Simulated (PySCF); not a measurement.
# C2H4GeN2Se: core binding energies at several levels of theory, part 2 of 3

PySCF 2.14.0. Atoms count from 0. Earlier steps stand in the parts before.

### Step 6. Core-electron binding energies: PBE, X2C

What the job is given:

```
{"job": {"kind": "xps", "xc": "PBE"}, "charge": 0, "multiplicity": 1}
Ge     1.481146    -0.176460    -0.440581
C     -0.440469    -0.541597    -0.310859
N     -1.327494     0.491713    -0.513791
C     -2.552472     0.089658    -0.396553
Se    -2.671546    -1.722721     0.001100
N     -0.859342    -1.747909    -0.037646
H      1.779559     0.375662    -1.843685
H      1.851576     0.878267     0.614342
H      2.250575    -1.479554    -0.196722
H     -3.417848     0.747397    -0.518888
```

With the program's defaults for keys left out, this is: delta-SCF UKS PBE, pcX-2 on the ionised atom, pcseg-1 elsewhere, spin-free X2C.

Log:

```text
ground state, core basis on atom 1 (C), 161 functions
  cycle   1  E = -4704.57150910  |g| = 3.54e-01
  cycle   2  E = -4704.35940969  |g| = 9.62e-01
  cycle   3  E = -4704.59869879  |g| = 1.39e-01
  cycle   4  E = -4704.60311908  |g| = 6.10e-02
  cycle   5  E = -4704.60402710  |g| = 1.89e-02
  cycle   6  E = -4704.60411330  |g| = 5.65e-03
  cycle   7  E = -4704.60412776  |g| = 3.95e-03
  cycle   8  E = -4704.60412963  |g| = 7.07e-04
  cycle   9  E = -4704.60412702  |g| = 3.44e-04
  E(ground) = -4704.61171613 Eh
hole in C 1s of atom 1
  cycle   1  E = -4693.32603842  |g| = 1.54e+00
  cycle   2  E = -4690.55696435  |g| = 2.83e+00
  cycle   3  E = -4693.41420205  |g| = 9.26e-01
  cycle   4  E = -4693.51067878  |g| = 8.69e-01
  cycle   5  E = -4693.88668382  |g| = 2.41e-01
  cycle   6  E = -4693.88396400  |g| = 2.49e-01
  cycle   7  E = -4693.91238696  |g| = 5.20e-02
  cycle   8  E = -4693.91355069  |g| = 1.32e-02
  cycle   9  E = -4693.91362069  |g| = 6.01e-03
  cycle  10  E = -4693.91364410  |g| = 1.18e-03
  cycle  11  E = -4693.91364809  |g| = 2.56e-04
  E(ion) = -4693.92121015 Eh   <S^2> = 0.7695   hole on atom = 1.000   binding energy = 290.903 eV
ground state, core basis on atom 2 (N), 161 functions
  cycle   1  E = -4704.60922939  |g| = 9.55e-02
  cycle   2  E = -4704.60826429  |g| = 7.49e-02
  cycle   3  E = -4704.60829518  |g| = 7.30e-02
  cycle   4  E = -4704.60931227  |g| = 2.63e-02
  cycle   5  E = -4704.60949436  |g| = 2.21e-03
  cycle   6  E = -4704.60949781  |g| = 1.17e-03
  cycle   7  E = -4704.60950039  |g| = 3.41e-04
  E(ground) = -4704.61712192 Eh
hole in N 1s of atom 2
  cycle   1  E = -4689.03804169  |g| = 1.89e+00
  cycle   2  E = -4686.41606308  |g| = 2.99e+00
  cycle   3  E = -4689.00169817  |g| = 1.12e+00
  cycle   4  E = -4689.22430873  |g| = 9.84e-01
  cycle   5  E = -4689.72819937  |g| = 2.32e-01
  cycle   6  E = -4689.73238011  |g| = 2.08e-01
  cycle   7  E = -4689.75648025  |g| = 3.42e-02
  cycle   8  E = -4689.75694363  |g| = 1.04e-02
  cycle   9  E = -4689.75698819  |g| = 5.14e-03
  cycle  10  E = -4689.75700187  |g| = 2.14e-03
  cycle  11  E = -4689.75700310  |g| = 2.31e-04
  E(ion) = -4689.76464909 Eh   <S^2> = 0.7621   hole on atom = 1.000   binding energy = 404.156 eV
ground state, core basis on atom 3 (C), 161 functions
  cycle   1  E = -4704.60234130  |g| = 8.22e-02
  cycle   2  E = -4704.59992859  |g| = 1.09e-01
  cycle   3  E = -4704.60172572  |g| = 6.34e-02
  cycle   4  E = -4704.60254886  |g| = 2.45e-02
  cycle   5  E = -4704.60272710  |g| = 1.85e-03
  cycle   6  E = -4704.60272898  |g| = 7.03e-04
  cycle   7  E = -4704.60273038  |g| = 4.45e-04
  E(ground) = -4704.61045188 Eh
hole in C 1s of atom 3
  cycle   1  E = -4693.31441391  |g| = 1.54e+00
  cycle   2  E = -4690.08178559  |g| = 2.85e+00
  cycle   3  E = -4693.50707319  |g| = 8.44e-01
  cycle   4  E = -4693.39373927  |g| = 9.87e-01
  cycle   5  E = -4693.86301177  |g| = 2.58e-01
  cycle   6  E = -4693.89421976  |g| = 1.25e-01
  cycle   7  E = -4693.90022438  |g| = 5.47e-02
  cycle   8  E = -4693.90159591  |g| = 1.55e-02
  cycle   9  E = -4693.90168125  |g| = 7.22e-03
  cycle  10  E = -4693.90170151  |g| = 4.04e-03
  cycle  11  E = -4693.90171159  |g| = 6.98e-04
  cycle  12  E = -4693.90171594  |g| = 1.74e-04
  E(ion) = -4693.90950720 Eh   <S^2> = 0.7725   hole on atom = 1.000   binding energy = 291.188 eV
ground state, core basis on atom 5 (N), 161 functions
  cycle   1  E = -4704.61220264  |g| = 1.00e-01
  cycle   2  E = -4704.60752926  |g| = 1.44e-01
  cycle   3  E = -4704.61038335  |g| = 9.72e-02
  cycle   4  E = -4704.61265509  |g| = 1.87e-02
  cycle   5  E = -4704.61272446  |g| = 6.89e-03
  cycle   6  E = -4704.61273582  |g| = 2.12e-03
  cycle   7  E = -4704.61273877  |g| = 4.97e-04
  E(ground) = -4704.62061493 Eh
hole in N 1s of atom 5
  cycle   1  E = -4689.03015432  |g| = 1.89e+00
  cycle   2  E = -4686.64059456  |g| = 2.92e+00
  cycle   3  E = -4689.38600429  |g| = 8.51e-01
  cycle   4  E = -4689.24419733  |g| = 9.82e-01
  cycle   5  E = -4689.71926390  |g| = 2.65e-01
  cycle   6  E = -4689.72819745  |g| = 2.33e-01
  cycle   7  E = -4689.76048072  |g| = 6.16e-02
  cycle   8  E = -4689.76241829  |g| = 9.97e-03
  cycle   9  E = -4689.76243548  |g| = 8.04e-03
  cycle  10  E = -4689.76246957  |g| = 9.44e-04
  cycle  11  E = -4689.76247185  |g| = 3.85e-04
  E(ion) = -4689.77044375 Eh   <S^2> = 0.7662   hole on atom = 1.000   binding energy = 404.094 eV
```

Wall time 20 s (1 thread of Arm Neoverse V1, shared host); peak memory 0.54 GiB.

The holes in one table. −ε is the ground-state orbital energy:

```csv
hole,stands for,environment,ΔSCF (eV),−ε (eV),⟨S²⟩
C1s on C1,C1,substituted aromatic carbon next to a ring nitrogen,290.90,271.0,0.769
N1s on N2,N2,pyridine-type nitrogen of an azole,404.16,381.3,0.762
C1s on C3,C3,aromatic CH next to a ring nitrogen,291.19,271.3,0.772
N1s on N5,N5,pyridine-type nitrogen of an azole,404.09,381.6,0.766
```

### Step 7. X-ray photoelectron lines: HF, X2C

The job, as its differences from that of step 6:

```diff
@@ -1,2 +1,2 @@
-{"job": {"kind": "xps", "xc": "PBE"}, "charge": 0, "multiplicity": 1}
+{"job": {"kind": "xps", "xc": "HF"}, "charge": 0, "multiplicity": 1}
 Ge     1.481146    -0.176460    -0.440581
```

Method: delta-SCF UKS HF, pcX-2 on the ionised atom, pcseg-1 elsewhere, spin-free X2C.

Log:

```text
ground state, core basis on atom 1 (C), 161 functions
  cycle   1  E = -4700.76382934  |g| = 5.41e-01
  cycle   2  E = -4700.83889687  |g| = 3.21e-01
  cycle   3  E = -4700.86495838  |g| = 8.04e-02
  cycle   4  E = -4700.86767096  |g| = 3.89e-02
  cycle   5  E = -4700.86820577  |g| = 1.12e-02
  cycle   6  E = -4700.86831182  |g| = 4.74e-03
  cycle   7  E = -4700.86834401  |g| = 2.10e-03
  cycle   8  E = -4700.86835012  |g| = 8.06e-04
  cycle   9  E = -4700.86835063  |g| = 3.44e-04
  E(ground) = -4700.86835063 Eh
hole in C 1s of atom 1
  cycle   1  E = -4689.54984144  |g| = 1.51e+00
  cycle   2  E = -4689.66354620  |g| = 1.13e+00
  cycle   3  E = -4690.11438241  |g| = 1.97e-01
  cycle   4  E = -4690.13324402  |g| = 5.31e-02
  cycle   5  E = -4690.13542747  |g| = 2.76e-02
  cycle   6  E = -4690.13673349  |g| = 2.05e-02
  cycle   7  E = -4690.13840849  |g| = 1.79e-02
  cycle   8  E = -4690.14000954  |g| = 1.68e-02
  cycle   9  E = -4690.14259547  |g| = 1.47e-02
  cycle  10  E = -4690.14513871  |g| = 9.13e-03
  cycle  11  E = -4690.14564458  |g| = 5.01e-03
  cycle  12  E = -4690.14568753  |g| = 4.01e-03
  cycle  13  E = -4690.14577373  |g| = 3.95e-03
  cycle  14  E = -4690.14578842  |g| = 2.75e-03
  cycle  15  E = -4690.14585376  |g| = 1.45e-03
  cycle  16  E = -4690.14586504  |g| = 8.92e-04
  cycle  17  E = -4690.14587070  |g| = 5.56e-04
  cycle  18  E = -4690.14587199  |g| = 5.19e-04
  cycle  19  E = -4690.14587340  |g| = 2.12e-04
  E(ion) = -4690.14587340 Eh   <S^2> = 1.2121   hole on atom = 1.000   binding energy = 291.773 eV
ground state, core basis on atom 2 (N), 161 functions
  cycle   1  E = -4700.87202081  |g| = 3.49e-02
  cycle   2  E = -4700.87215806  |g| = 1.02e-02
  cycle   3  E = -4700.87217809  |g| = 5.14e-03
  cycle   4  E = -4700.87218444  |g| = 9.25e-04
  cycle   5  E = -4700.87218469  |g| = 4.26e-04
  E(ground) = -4700.87218469 Eh
hole in N 1s of atom 2
  cycle   1  E = -4685.27564625  |g| = 1.85e+00
  cycle   2  E = -4685.53861557  |g| = 1.22e+00
  cycle   3  E = -4685.97666476  |g| = 2.01e-01
  cycle   4  E = -4685.99199799  |g| = 8.47e-02
  cycle   5  E = -4685.99581013  |g| = 2.46e-02
  cycle   6  E = -4685.99651391  |g| = 1.19e-02
  cycle   7  E = -4685.99680653  |g| = 5.99e-03
  cycle   8  E = -4685.99689129  |g| = 3.62e-03
  cycle   9  E = -4685.99693120  |g| = 2.63e-03
  cycle  10  E = -4685.99696586  |g| = 2.16e-03
  cycle  11  E = -4685.99699571  |g| = 2.00e-03
  cycle  12  E = -4685.99703570  |g| = 1.86e-03
  cycle  13  E = -4685.99712910  |g| = 1.49e-03
  cycle  14  E = -4685.99722190  |g| = 8.08e-04
  cycle  15  E = -4685.99722641  |g| = 5.13e-04
  cycle  16  E = -4685.99722786  |g| = 3.79e-04
  E(ion) = -4685.99722786 Eh   <S^2> = 0.8350   hole on atom = 1.000   binding energy = 404.768 eV
ground state, core basis on atom 3 (C), 161 functions
  cycle   1  E = -4700.86581035  |g| = 3.74e-02
  cycle   2  E = -4700.86599965  |g| = 1.72e-02
  cycle   3  E = -4700.86605776  |g| = 6.33e-03
  cycle   4  E = -4700.86606743  |g| = 9.01e-04
  cycle   5  E = -4700.86606778  |g| = 4.34e-04
  E(ground) = -4700.86606778 Eh
hole in C 1s of atom 3
  cycle   1  E = -4689.52190749  |g| = 1.50e+00
  cycle   2  E = -4689.63065492  |g| = 1.14e+00
  cycle   3  E = -4690.08441449  |g| = 2.16e-01
  cycle   4  E = -4690.10531208  |g| = 8.90e-02
  cycle   5  E = -4690.10985796  |g| = 3.16e-02
  cycle   6  E = -4690.11168397  |g| = 2.30e-02
  cycle   7  E = -4690.11363609  |g| = 2.07e-02
  cycle   8  E = -4690.11509986  |g| = 1.99e-02
  cycle   9  E = -4690.11609359  |g| = 2.01e-02
  cycle  10  E = -4690.11482381  |g| = 1.97e-02
[... 30 cycles left out ...]
  cycle  41  E = -4690.10995088  |g| = 1.50e-02
  cycle  42  E = -4690.10980084  |g| = 1.69e-02
  cycle  43  E = -4690.10966333  |g| = 1.69e-02
  cycle  44  E = -4690.11080169  |g| = 6.74e-03
  cycle  45  E = -4690.11085635  |g| = 6.86e-03
  cycle  46  E = -4690.11074244  |g| = 7.01e-03
  cycle  47  E = -4690.11061789  |g| = 6.75e-03
  cycle  48  E = -4690.11024650  |g| = 6.31e-03
  cycle  49  E = -4690.10952323  |g| = 5.28e-03
  cycle  50  E = -4690.10819403  |g| = 9.01e-03
hole again with damping 0.5
  cycle   1  E = -4689.52190749  |g| = 1.50e+00
  cycle   2  E = -4689.63065492  |g| = 1.14e+00
  cycle   3  E = -4690.10122452  |g| = 1.10e-01
  cycle   4  E = -4690.10685656  |g| = 4.97e-02
  cycle   5  E = -4690.10840748  |g| = 3.70e-02
  cycle   6  E = -4690.11049893  |g| = 2.59e-02
  cycle   7  E = -4690.11243629  |g| = 2.21e-02
  cycle   8  E = -4690.11466440  |g| = 2.00e-02
  cycle   9  E = -4690.11575671  |g| = 2.00e-02
  cycle  10  E = -4690.11578949  |g| = 2.00e-02
[... 60 cycles left out ...]
  cycle  71  E = -4690.10973899  |g| = 6.15e-03
  cycle  72  E = -4690.10841292  |g| = 9.16e-03
  cycle  73  E = -4690.10905701  |g| = 6.72e-03
  cycle  74  E = -4690.10909592  |g| = 6.62e-03
  cycle  75  E = -4690.10987134  |g| = 5.38e-03
  cycle  76  E = -4690.10954000  |g| = 5.59e-03
  cycle  77  E = -4690.10971157  |g| = 5.35e-03
  cycle  78  E = -4690.10952593  |g| = 5.39e-03
  cycle  79  E = -4690.10939328  |g| = 5.60e-03
  cycle  80  E = -4690.11060661  |g| = 6.63e-03
hole again, all orbitals by overlap
  cycle   1  E = -4689.52190749  |g| = 1.50e+00
  cycle   2  E = -4689.63065492  |g| = 1.14e+00
  cycle   3  E = -4690.10122452  |g| = 1.10e-01
  cycle   4  E = -4690.10685656  |g| = 4.97e-02
  cycle   5  E = -4690.10840748  |g| = 3.70e-02
  cycle   6  E = -4690.11049893  |g| = 2.59e-02
  cycle   7  E = -4690.11243629  |g| = 2.21e-02
  cycle   8  E = -4690.11466440  |g| = 2.00e-02
  cycle   9  E = -4690.11575671  |g| = 2.00e-02
  cycle  10  E = -4690.11578949  |g| = 2.00e-02
[... 60 cycles left out ...]
  cycle  71  E = -4690.10973899  |g| = 6.15e-03
  cycle  72  E = -4690.10841292  |g| = 9.16e-03
  cycle  73  E = -4690.10905701  |g| = 6.72e-03
  cycle  74  E = -4690.10909592  |g| = 6.62e-03
  cycle  75  E = -4690.10987134  |g| = 5.38e-03
  cycle  76  E = -4690.10954000  |g| = 5.59e-03
  cycle  77  E = -4690.10971157  |g| = 5.35e-03
  cycle  78  E = -4690.10952593  |g| = 5.39e-03
  cycle  79  E = -4690.10939328  |g| = 5.60e-03
  cycle  80  E = -4690.11060661  |g| = 6.63e-03
  E(ion) = -4690.11060661 Eh   <S^2> = 1.2882   hole on atom = 1.000   binding energy = 292.671 eV
ground state, core basis on atom 5 (N), 161 functions
  cycle   1  E = -4700.87727740  |g| = 4.19e-02
  cycle   2  E = -4700.87750377  |g| = 1.70e-02
  cycle   3  E = -4700.87756138  |g| = 8.84e-03
  cycle   4  E = -4700.87758011  |g| = 1.03e-03
  cycle   5  E = -4700.87758049  |g| = 5.04e-04
  cycle   6  E = -4700.87758060  |g| = 1.54e-04
  E(ground) = -4700.87758060 Eh
hole in N 1s of atom 5
  cycle   1  E = -4685.26773284  |g| = 1.85e+00
  cycle   2  E = -4685.48748203  |g| = 1.31e+00
  cycle   3  E = -4685.99583019  |g| = 1.78e-01
  cycle   4  E = -4686.00995776  |g| = 5.68e-02
  cycle   5  E = -4686.01213584  |g| = 2.54e-02
  cycle   6  E = -4686.01319371  |g| = 1.35e-02
  cycle   7  E = -4686.01368728  |g| = 7.83e-03
  cycle   8  E = -4686.01386673  |g| = 5.42e-03
  cycle   9  E = -4686.01397981  |g| = 3.23e-03
  cycle  10  E = -4686.01403952  |g| = 1.90e-03
  cycle  11  E = -4686.01405798  |g| = 1.33e-03
  cycle  12  E = -4686.01406846  |g| = 8.67e-04
  cycle  13  E = -4686.01407308  |g| = 4.63e-04
  E(ion) = -4686.01407308 Eh   <S^2> = 0.8322   hole on atom = 1.000   binding energy = 404.457 eV
```

It took 2.6 min on 1 thread of Arm Neoverse V1, shared host; peak memory 0.6 GiB.

Diagnosis: The run did not converge. Numbers from the part that failed are no properties of the molecule.

### Step 8. X-ray photoelectron lines: SCAN, X2C

The job, as its differences from that of step 7:

```diff
@@ -1,2 +1,2 @@
-{"job": {"kind": "xps", "xc": "HF"}, "charge": 0, "multiplicity": 1}
+{"job": {"kind": "xps", "basis": "pcX-1"}, "charge": 0, "multiplicity": 1}
 Ge     1.481146    -0.176460    -0.440581
```

Level: delta-SCF UKS SCAN, pcX-1 on the ionised atom, pcseg-1 elsewhere, spin-free X2C.

Log:

```text
ground state, core basis on atom 1 (C), 140 functions
  cycle   1  E = -4705.41236101  |g| = 3.70e-01
  cycle   2  E = -4705.27028453  |g| = 8.15e-01
  cycle   3  E = -4705.43826205  |g| = 1.55e-01
  cycle   4  E = -4705.44400584  |g| = 6.58e-02
  cycle   5  E = -4705.44507316  |g| = 1.71e-02
  cycle   6  E = -4705.44509738  |g| = 1.34e-02
  cycle   7  E = -4705.44514525  |g| = 3.53e-03
  cycle   8  E = -4705.44514520  |g| = 5.60e-04
  cycle   9  E = -4705.44514657  |g| = 1.53e-04
  E(ground) = -4705.59590614 Eh
hole in C 1s of atom 1
  cycle   1  E = -4694.12771994  |g| = 1.52e+00
  cycle   2  E = -4691.98785882  |g| = 2.51e+00
  cycle   3  E = -4694.27043166  |g| = 8.76e-01
  cycle   4  E = -4694.46882259  |g| = 6.75e-01
  cycle   5  E = -4694.69487747  |g| = 2.27e-01
  cycle   6  E = -4694.70243342  |g| = 1.80e-01
  cycle   7  E = -4694.71825392  |g| = 3.59e-02
  cycle   8  E = -4694.71885210  |g| = 1.00e-02
  cycle   9  E = -4694.71890254  |g| = 5.81e-03
  cycle  10  E = -4694.71893555  |g| = 2.78e-03
  cycle  11  E = -4694.71895313  |g| = 1.25e-03
  cycle  12  E = -4694.71896006  |g| = 5.29e-04
  cycle  13  E = -4694.71896169  |g| = 2.69e-04
  E(ion) = -4694.86843849 Eh   <S^2> = 0.7914   hole on atom = 1.000   binding energy = 291.909 eV
ground state, core basis on atom 2 (N), 140 functions
  cycle   1  E = -4705.44680162  |g| = 5.27e-02
  cycle   2  E = -4705.44544711  |g| = 9.17e-02
  cycle   3  E = -4705.44735088  |g| = 4.74e-03
  cycle   4  E = -4705.44735239  |g| = 4.27e-03
  cycle   5  E = -4705.44735315  |g| = 1.44e-03
  cycle   6  E = -4705.44735516  |g| = 4.18e-04
  E(ground) = -4705.59691268 Eh
hole in N 1s of atom 2
  cycle   1  E = -4689.84168299  |g| = 1.86e+00
  cycle   2  E = -4687.92708125  |g| = 2.62e+00
  cycle   3  E = -4689.91117915  |g| = 1.04e+00
  cycle   4  E = -4690.23734626  |g| = 7.54e-01
  cycle   5  E = -4690.54093954  |g| = 1.99e-01
  cycle   6  E = -4690.54978035  |g| = 1.40e-01
  cycle   7  E = -4690.56098161  |g| = 2.65e-02
  cycle   8  E = -4690.56128730  |g| = 1.05e-02
  cycle   9  E = -4690.56133648  |g| = 6.05e-03
  cycle  10  E = -4690.56135904  |g| = 2.34e-03
  cycle  11  E = -4690.56136878  |g| = 1.13e-03
  cycle  12  E = -4690.56137372  |g| = 6.92e-04
  cycle  13  E = -4690.56137276  |g| = 3.28e-04
  E(ion) = -4690.71069333 Eh   <S^2> = 0.7735   hole on atom = 1.000   binding energy = 405.075 eV
ground state, core basis on atom 3 (C), 140 functions
  cycle   1  E = -4705.44439680  |g| = 5.31e-02
  cycle   2  E = -4705.44178528  |g| = 1.17e-01
  cycle   3  E = -4705.44492597  |g| = 1.47e-02
  cycle   4  E = -4705.44495700  |g| = 9.62e-03
  cycle   5  E = -4705.44498385  |g| = 1.31e-03
  cycle   6  E = -4705.44498921  |g| = 6.01e-04
  cycle   7  E = -4705.44498257  |g| = 1.00e-04
  E(ground) = -4705.59623981 Eh
hole in C 1s of atom 3
  cycle   1  E = -4694.11575632  |g| = 1.52e+00
  cycle   2  E = -4691.68459239  |g| = 2.51e+00
  cycle   3  E = -4694.34705236  |g| = 8.12e-01
  cycle   4  E = -4694.39504837  |g| = 7.69e-01
  cycle   5  E = -4694.68626275  |g| = 1.96e-01
  cycle   6  E = -4694.70301027  |g| = 9.35e-02
  cycle   7  E = -4694.70538613  |g| = 6.97e-02
  cycle   8  E = -4694.70806423  |g| = 2.73e-02
  cycle   9  E = -4694.70844217  |g| = 5.56e-03
  cycle  10  E = -4694.70847192  |g| = 3.50e-03
  cycle  11  E = -4694.70849268  |g| = 2.06e-03
  cycle  12  E = -4694.70850631  |g| = 1.06e-03
  cycle  13  E = -4694.70850728  |g| = 4.39e-04
  E(ion) = -4694.85836570 Eh   <S^2> = 0.7995   hole on atom = 1.000   binding energy = 292.192 eV
ground state, core basis on atom 5 (N), 140 functions
  cycle   1  E = -4705.44665410  |g| = 5.62e-02
  cycle   2  E = -4705.44206790  |g| = 1.44e-01
  cycle   3  E = -4705.44725435  |g| = 1.69e-02
  cycle   4  E = -4705.44730410  |g| = 1.10e-02
  cycle   5  E = -4705.44733079  |g| = 3.17e-03
  cycle   6  E = -4705.44732832  |g| = 1.35e-03
  cycle   7  E = -4705.44733383  |g| = 1.91e-04
  E(ground) = -4705.59682662 Eh
hole in N 1s of atom 5
  cycle   1  E = -4689.83173502  |g| = 1.87e+00
  cycle   2  E = -4688.11440380  |g| = 2.56e+00
  cycle   3  E = -4690.22346940  |g| = 8.24e-01
  cycle   4  E = -4690.32306160  |g| = 6.55e-01
  cycle   5  E = -4690.53458990  |g| = 2.24e-01
  cycle   6  E = -4690.55115792  |g| = 1.41e-01
  cycle   7  E = -4690.56337418  |g| = 4.21e-02
  cycle   8  E = -4690.56422812  |g| = 1.03e-02
  cycle   9  E = -4690.56428153  |g| = 5.18e-03
  cycle  10  E = -4690.56430239  |g| = 2.55e-03
  cycle  11  E = -4690.56431009  |g| = 1.30e-03
  cycle  12  E = -4690.56431704  |g| = 7.58e-04
  cycle  13  E = -4690.56431962  |g| = 2.94e-04
  E(ion) = -4690.71306333 Eh   <S^2> = 0.7817   hole on atom = 1.000   binding energy = 405.008 eV
```

Wall time 25 s (1 thread of Arm Neoverse V1, shared host); peak memory 0.44 GiB.

The holes in one table. −ε is the ground-state orbital energy:

```csv
hole,stands for,environment,ΔSCF (eV),−ε (eV),⟨S²⟩
C1s on C1,C1,substituted aromatic carbon next to a ring nitrogen,291.91,275.6,0.791
N1s on N2,N2,pyridine-type nitrogen of an azole,405.07,386.5,0.773
C1s on C3,C3,aromatic CH next to a ring nitrogen,292.19,275.9,0.799
N1s on N5,N5,pyridine-type nitrogen of an azole,405.01,386.7,0.782
```

[end of part 2 of 3]
